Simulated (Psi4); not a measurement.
# C3H10Si (trimethylsilane) at B3LYP/6-31G(d) (Cartesian functions)

What is the energy change on altering one bond length of C3H10Si (trimethylsilane) at B3LYP/6-31G* (Cartesian functions)? 

The calculation is run with Psi4 1.11.

1 further run of the same task is left out (set aside as unsound or not needed).

## 1. The structure to begin with

C3H10Si: 14 atoms, total charge 0, spin state singlet. As SMILES, `C[SiH](C)C`. The shape is that of a PBE0-D4/def2-TZVP optimisation.

Bond lengths: C1–Si2 1.874 Å, Si2–C3 1.874 Å, Si2–C4 1.874 Å, C1–H5 1.093 Å, C1–H6 1.093 Å, C1–H7 1.094 Å, Si2–H8 1.494 Å, C3–H9 1.094 Å, C3–H10 1.093 Å, C3–H11 1.093 Å, C4–H12 1.093 Å, C4–H13 1.094 Å, C4–H14 1.093 Å. Some angles: C1–Si2–C3 110.3°, C1–Si2–C4 110.3°, C3–Si2–C4 110.3°, C1–Si2–H8 108.6°, C3–Si2–H8 108.6°, C4–Si2–H8 108.6°, Si2–C1–H5 111.2°, Si2–C1–H6 111.1°, Si2–C1–H7 110.9°, Si2–C3–H9 110.9°.

## 2. A single-point energy at B3LYP/6-31G(d) (Cartesian functions)

The input, input.json:

```json
{
 "schema_name": "qcschema_input",
 "schema_version": 1,
 "molecule": {
  "schema_name": "qcschema_molecule",
  "schema_version": 2,
  "symbols": ["C", "Si", "C", "C", "H", "H", "H", "H", "H", "H", "H", "H", "H", "H"],
  "geometry": [-1.80808996, 2.0458175, -1.96229161, -0.64023921, -0.02759, 0.65932544, 2.34212656, 1.29276164, 2.03674682, -0.09694295, -3.31968188, -0.52458797, -3.5679919, 1.31751705, -2.7607009, -2.16543717, 3.96596822, -1.29087192, -0.41876331, 2.15674443, -3.48824545, -2.60687719, -0.11206076, 2.68416699, 3.83425431, 1.38611411, 0.61000359, 3.02696331, 0.11999761, 3.59274731, 2.04430572, 3.20138503, 2.76712596, -1.83076667, -4.12716186, -1.30353308, 1.3358474, -3.33971298, -2.01388113, 0.55161106, -4.56009811, 0.99399594],
  "molecular_charge": 0,
  "molecular_multiplicity": 1,
  "fix_symmetry": "c1"
 },
 "driver": "energy",
 "model": {
  "method": "b3lyp",
  "basis": "6-31G*"
 },
 "keywords": {
  "reference": "rks",
  "puream": false,
  "e_convergence": 1e-09,
  "d_convergence": 1e-08,
  "scf_type": "pk",
  "dft_radial_points": 99,
  "dft_spherical_points": 590
 }
}
```

Launch:

```
psi4 --qcschema input.json -n 1 --memory 1600MB
```

stdout:

```text
[...]
  Running in c1 symmetry.
[...]
  Nuclear repulsion =  175.332631918618233
[...]
  Multiplicity = 1
[...]
  Nalpha       = 21
  Nbeta        = 21
[...]
    Number of basis functions: 84
[...]
   @RKS iter   1:  -409.33573812266945   -2.68879e-01   1.20749e-02 DIIS/ADIIS
[...]
   @RKS iter  11:  -409.86442031933314    0.00000e+00   6.06960e-10 DIIS
[...]
    Orbital Energies [Eh]
    ---------------------
    Doubly Occupied:
       1A    -66.108629     2A    -10.157797     3A    -10.157794
       4A    -10.157787     5A     -5.256820     6A     -3.615736
       7A     -3.615081     8A     -3.615081     9A     -0.710682
      10A     -0.675585    11A     -0.675574    12A     -0.471097
      13A     -0.415528    14A     -0.405062    15A     -0.405046
      16A     -0.388538    17A     -0.388523    18A     -0.378964
      19A     -0.304466    20A     -0.297630    21A     -0.297612
[...]
  @RKS Final Energy:  -409.86442031933314
   => Energetics <=
    Nuclear Repulsion Energy =            175.3326319186182332
    One-Electron Energy =                -909.7071236100082388
    Two-Electron Energy =                 357.6132578012739032
    DFT Exchange-Correlation Energy =     -33.1031864292171036
    Empirical Dispersion Energy =           0.0000000000000000
    VV10 Nonlocal Energy =                  0.0000000000000000
    Total Energy =                       -409.8644203193331350
[...]
 Multipole Moments:
 ------------------------------------------------------------------------------------
     Multipole            Electronic (a.u.)      Nuclear  (a.u.)        Total (a.u.)
 ------------------------------------------------------------------------------------
 L = 1.  Multiply by 2.5417464519 to convert [e a0] to [Debye]
 Dipole X            :         -0.7562192            0.9301532            0.1739340
 Dipole Y            :         -0.0326805            0.0400075            0.0073270
 Dipole Z            :          0.7789395           -0.9578712           -0.1789317
 Magnitude           :                                                    0.2496463
[...]
```

The result, in JSON:

```text
{
 "driver": "energy",
 "model": {
  "method": "b3lyp",
  "basis": "6-31G*"
 },
 "success": true,
 "return_result": -409.86442031933314,
 "properties": {
  "calcinfo_nbasis": 84,
  "calcinfo_nmo": 84,
  "calcinfo_nalpha": 21,
  "calcinfo_nbeta": 21,
  "calcinfo_natom": 14,
  "nuclear_repulsion_energy": 175.33263191861823,
  "return_energy": -409.86442031933314,
  "scf_one_electron_energy": -909.7071236100082,
  "scf_two_electron_energy": 357.6132578012739,
  "scf_xc_energy": -33.103186429217104,
  "scf_dipole_moment": [0.17393402221124732, 0.007327002290283602, -0.17893168839834206],
  "scf_total_energy": -409.86442031933314,
  "scf_iterations": 11
 }
}
```

Wall time 20 s (1 thread of Intel Xeon 6975P-C (Granite Rapids), shared host); peak memory 0.89 GiB.

## 3. The distorted shape: energy and gradient at B3LYP/6-31G(d) (Cartesian functions)

The input, calc.py:

```python
import psi4

psi4.set_memory(1600000000)
psi4.set_num_threads(1)
psi4.core.set_output_file('psi4.out', False)

molecule = psi4.geometry("""
0 1
C     -1.049487     1.247157    -1.246466
Si    -0.338800    -0.014600     0.348900
C      1.239400     0.684100     1.077800
C     -0.051300    -1.756700    -0.277600
H     -1.980787     0.861757    -1.668966
H     -1.238587     2.263257    -0.891166
H     -0.314287     1.305857    -2.053966
H     -1.379500    -0.059300     1.420400
H      2.029000     0.733500     0.322800
H      1.601800     0.063500     1.901200
H      1.081800     1.694100     1.464300
H     -0.968800    -2.184000    -0.689800
H      0.706900    -1.767300    -1.065700
H      0.291900    -2.413100     0.526000
symmetry c1
no_reorient
no_com
""")

options = {'basis': '6-31G*', 'puream': False, 'e_convergence': 1e-09, 'd_convergence': 1e-08, 'scf_type': 'pk', 'dft_radial_points': 99, 'dft_spherical_points': 590}
psi4.set_options(options)

result, w = psi4.gradient('b3lyp', return_wfn=True)
psi4.oeprop(w, 'MAYER_INDICES', 'QUADRUPOLE', 'LOWDIN_CHARGES', title='B3LYP')
print('gradient / Eh bohr^-1')
print(result.np.round(6))
print(f'energy = {w.energy():.10f} Eh')
for k, v in sorted(psi4.core.scalar_variables().items()):
    print(f'{k:45s} {v:18.10f}')
```

Launch:

```
python calc.py
```

psi4.out, cut to the lines that bear on the results:

```text
[...]
  Running in c1 symmetry.
[...]
  Nuclear repulsion =  169.593818874540688
[...]
  Multiplicity = 1
[...]
  Nalpha       = 21
  Nbeta        = 21
[...]
    Number of basis functions: 84
[...]
   @RKS iter   1:  -409.34254644942246   -4.50497e-01   1.18197e-02 ADIIS/DIIS
[...]
   @RKS iter  10:  -409.84952608983775   -2.72280e-11   7.40922e-09 DIIS
[...]
    Orbital Energies [Eh]
    ---------------------
    Doubly Occupied:
       1A    -66.125964     2A    -10.165870     3A    -10.163126
       4A    -10.163121     5A     -5.270554     6A     -3.629664
       7A     -3.629212     8A     -3.628737     9A     -0.706462
      10A     -0.679589    11A     -0.662381    12A     -0.473056
      13A     -0.412860    14A     -0.408551    15A     -0.396612
      16A     -0.392197    17A     -0.380465    18A     -0.377475
      19A     -0.310914    20A     -0.304450    21A     -0.274801
[...]
  @RKS Final Energy:  -409.84952608983775
   => Energetics <=
    Nuclear Repulsion Energy =            169.5938188745406876
    One-Electron Energy =                -898.1240866549302382
    Two-Electron Energy =                 351.7270740841811403
    DFT Exchange-Correlation Energy =     -33.0463323936293776
    Empirical Dispersion Energy =           0.0000000000000000
    VV10 Nonlocal Energy =                  0.0000000000000000
    Total Energy =                       -409.8495260898377524
[...]
  -Total Gradient:
     Atom            X                  Y                   Z
    ------   -----------------  -----------------  -----------------
       1       -0.014140794111     0.024997632666    -0.031582616343
       2        0.020514223193    -0.029693022726     0.033920285054
       3       -0.002072628057    -0.003324589517     0.000539768375
       4        0.000635617633     0.001871629463     0.003476880465
       5        0.001050715069     0.003126161780    -0.001730478726
       6       -0.000774381645    -0.000275306569    -0.003617563784
       7       -0.002807422771     0.001960307238    -0.000869784260
       8        0.001003552773    -0.001197122831     0.001196469869
       9       -0.001796723846    -0.000454061909     0.000821538513
      10       -0.000606443638     0.001521995346    -0.001803672358
      11       -0.000435289230    -0.001914458938    -0.000835292815
      12        0.001311437943     0.001368545456     0.000987579483
[...]
```

Standard output:

```text
gradient / Eh bohr^-1
[[-0.014141  0.024998 -0.031583]
 [ 0.020514 -0.029693  0.03392 ]
 [-0.002073 -0.003325  0.00054 ]
 [ 0.000636  0.001872  0.003477]
 [ 0.001051  0.003126 -0.00173 ]
 [-0.000774 -0.000275 -0.003618]
 [-0.002807  0.00196  -0.00087 ]
 [ 0.001004 -0.001197  0.001196]
 [-0.001797 -0.000454  0.000822]
 [-0.000606  0.001522 -0.001804]
 [-0.000435 -0.001914 -0.000835]
 [ 0.001311  0.001369  0.000988]
 [-0.00114   0.00074   0.001454]
 [-0.000743  0.001273 -0.001957]]
energy = -409.8495260898 Eh
CURRENT ENERGY                                   -409.8495260898
CURRENT REFERENCE ENERGY                         -409.8495260898
DD SOLVATION ENERGY                                 0.0000000000
DFT FUNCTIONAL TOTAL ENERGY                      -409.8495260898
DFT TOTAL ENERGY                                 -409.8495260898
DFT VV10 ENERGY                                     0.0000000000
DFT XC ENERGY                                     -33.0463323936
GRID ELECTRONS ALPHA                               20.9999976693
GRID ELECTRONS BETA                                20.9999976693
GRID ELECTRONS TOTAL                               41.9999953386
NUCLEAR REPULSION ENERGY                          169.5938188745
ONE-ELECTRON ENERGY                              -898.1240866549
PCM POLARIZATION ENERGY                             0.0000000000
PE ENERGY                                           0.0000000000
SCF ITERATION ENERGY                             -409.8495260898
SCF ITERATIONS                                     10.0000000000
SCF TOTAL ENERGY                                 -409.8495260898
TWO-ELECTRON ENERGY                               351.7270740842
XC GRID RADIAL POINTS                              99.0000000000
XC GRID SPHERICAL POINTS                          590.0000000000
XC GRID TOTAL POINTS                           769588.0000000000
```

Wall time 23 s (1 thread of Intel Xeon 6975P-C (Granite Rapids), shared host); peak memory 1.1 GiB.

## 4. Results

At B3LYP/6-31G* (Cartesian functions):

```
                                                          quantity          value
                                         first shape: total energy  -409.86442 Eh
                                        first shape: dipole moment         0.63 D
                                          first shape: HOMO energy       -8.10 eV
                                          first shape: LUMO energy        2.20 eV
                                        first shape: HOMO–LUMO gap       10.30 eV
                                     distorted shape: total energy  -409.84953 Eh
                                    distorted shape: dipole moment         0.72 D
                                      distorted shape: HOMO energy       -7.48 eV
                                      distorted shape: LUMO energy        1.74 eV
                                    distorted shape: HOMO–LUMO gap        9.22 eV
                         distorted shape: largest force on an atom     2.547 eV/Å
energy change with the C1–Si2 bond stretched from 1.874 to 2.155 Å       0.405 eV
```

With the C1–Si2 bond stretched from 1.874 to 2.155 Å the energy rises by 0.41 eV (9.3 kcal/mol). The first shape isn't relaxed at this level, so the change isn't measured from a minimum.
